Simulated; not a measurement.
This script for energies of removing a hydrogen of CH6AsB, SMILES BC[AsH2] with the program, Python API holds a mistake.

Input file `ch6asb.xyz`:
```text
9

B    -1.07180    0.31900   -0.41160
C    -0.17310   -0.29420    0.74650
As    1.73110   -0.31580    0.22340
H    -1.10900   -0.20080   -1.47180
H    -1.71360    1.29060   -0.21270
H    -0.28950    0.31710    1.66520
H    -0.50570   -1.33150    0.95660
H     1.43570   -0.93790   -1.18170
H     1.69590    1.15360   -0.31390
```

`run_bde.py`
```python
"""Cost of removing each kind of hydrogen from CH6AsB, fragments frozen."""

import dft as az


def total_energy(molecule, charge=0, unpaired=0):
    calc = (
        molecule.calculation()
        .basis(gaussian="def2-TZVP")
        .functional("pbe0")
        .hubbard("B", "p", u_eff=4.0)
    )
    if charge:
        calc = calc.charge(charge)
    if unpaired:
        calc = calc.spin("collinear", total=unpaired)
    return calc.run(threads=1, backend="cpu").report["free_energy_ev"]

def without(molecule, index):
    rest = az.Crystal.molecule()
    for i, site in enumerate(molecule.cartesian_sites):
        if i != index:
            rest = rest.atom(site.symbol, site.position_ang)
    return rest

system = az.Crystal.molecule_from_extxyz("ch6asb.xyz")

whole = total_energy(system, 0)
hydrogen = total_energy(az.Crystal.molecule().atom("H", (0, 0, 0)), 0, 1)
print(f"E(molecule) = {whole:.5f} eV, E(H) = {hydrogen:.5f} eV")
for index in [4, 6, 8]:
    radical = total_energy(without(system, index), 0, 1)
    print(f"H{index}: homolysis {23.060548 * (radical + hydrogen - whole):.1f} kcal/mol")
```

```console
$ python run_bde.py
Traceback (most recent call last):
  File "run_bde.py", line 28, in <module>
    whole = total_energy(system, 0)
  File "run_bde.py", line 17, in total_energy
    return calc.run(threads=1, backend="cpu").report["free_energy_ev"]
           ~~~~~~~~^^^^^^^^^^^^^^^^^^^^^^^^^^
  ...
dft.RefusalError: invalid value for `basis.gaussian`: such a run doesn't read hamiltonian.hubbard; remove what it names
```
(Library frames cut from the traceback.)

What is wrong, and how is it mended?

The fault: a Hubbard U isn't read in a Gaussian basis. Mended:

```diff
--- before
+++ after
@@ -10,3 +10,2 @@
         .functional("pbe0")
-        .hubbard("B", "p", u_eff=4.0)
     )
```

The mended script runs so:

Running `python run_bde.py` prints:
```text
E(molecule) = -62642.30255 eV, E(H) = -13.63389 eV
H4: homolysis 105.2 kcal/mol
H6: homolysis 107.3 kcal/mol
H8: homolysis 74.9 kcal/mol
```

Notes:
- Total energies depend on the basis set; only differences at equal settings carry meaning.
- The geometry is a force-field or estimated start, not a minimum of this method, and the basis set is short of its limit. All parts are taken at fixed geometry, without zero-point energy.
- The whole script took 26 s on 1 thread of Arm Neoverse V1 (shared host), peak memory 0.41 GiB.

(Lines on the test bed's own set-up are left out of the output.)
